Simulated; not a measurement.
# ScAlCO: the cost of one run

Method: DFT PBE, scalar-relativistic, plane waves, PAW.

1 further run of the same task is left out (set aside as unsound or not needed). Runs told in other sessions of the task aren't counted.

**1. The starting structure**

It takes space group P4/nmm (No. 129, tetragonal). The conventional cell has a = 3.458 Å, b = 3.458 Å, c = 7.570 Å, α = 90.00°, β = 90.00°, γ = 90.00°. Sc (site symmetry 4mm) has 4 Al at 2.15 Å in its first shell of neighbours. Around Al (site symmetry -4m2) lie 4 Sc at 2.15 Å and 4 Al at 2.45 Å. Around C (site symmetry 4mm) lie 4 O at 2.13 Å. O (site symmetry -4m2) is surrounded by 4 C at 2.13 Å and 4 O at 2.45 Å.

Structure file:

```cif
data_structure
_symmetry_space_group_name_H-M 'P4/nmm:1'
_symmetry_Int_Tables_number 129
_cell_length_a 3.4585
_cell_length_b 3.4585
_cell_length_c 7.5700
_cell_angle_alpha 90.000
_cell_angle_beta 90.000
_cell_angle_gamma 90.000
_cell_volume 90.55
loop_
_atom_site_label
_atom_site_type_symbol
_atom_site_symmetry_multiplicity
_atom_site_Wyckoff_symbol
_atom_site_fract_x
_atom_site_fract_y
_atom_site_fract_z
_atom_site_occupancy
Sc1 Sc 2 c 0.50000 0.00000 0.16770 1
Al1 Al 2 a 0.50000 0.50000 0.00000 1
C1 C 2 c 0.50000 0.00000 0.66480 1
O1 O 2 b 0.50000 0.50000 0.50000 1
```

This is candidate A: SrCuSF type (P4/nmm, No. 129).

(A quick probe on a coarse mesh, which set the mesh and smearing, is not shown.)

**3. A loose first relaxation (candidate A)**

Input file input.yaml:

```yaml
crystal:
  lattice:
    - [3.4584741229, 0.0, 0.0]
    - [0.0, 3.4584741229, 0.0]
    - [0.0, 0.0, 7.5700018781]
  atoms:
    - { symbol: Sc, position: [0.5, 0.0, 0.1677] }
    - { symbol: Sc, position: [0.0, 0.5, 0.8323] }
    - { symbol: Al, position: [0.5, 0.5, 0.0] }
    - { symbol: Al, position: [0.0, 0.0, 0.0] }
    - { symbol: C, position: [0.5, 0.0, 0.6648] }
    - { symbol: C, position: [0.0, 0.5, 0.3352] }
    - { symbol: O, position: [0.5, 0.5, 0.5] }
    - { symbol: O, position: [0.0, 0.0, 0.5] }
basis:
  ecutwfc: 420
kpoints:
  mp_grid: { grid: [6, 6, 2] }
hamiltonian:
  xc: pbe
scf:
  occupations: { method: gaussian, width: 0.1 }
  lower_state_search: "off"
output:
  forces: true
  stress: true
  eigenvalues: true
relax:
  adjacent_minimum: "off"
  f_tol: 0.04
  max_steps: 70
  cell: { stress_tol: 0.4 }
```

Run with:

```
$ dft run input.yaml --threads 1 --pin off --max-ram 2560MiB --backend cpu --events-out ev --progress --plain --runs-dir out
```

What time and memory should one allow on 1 thread of Arm Neoverse V2, shared host?

About 95 s, with a peak of 0.38 GiB.
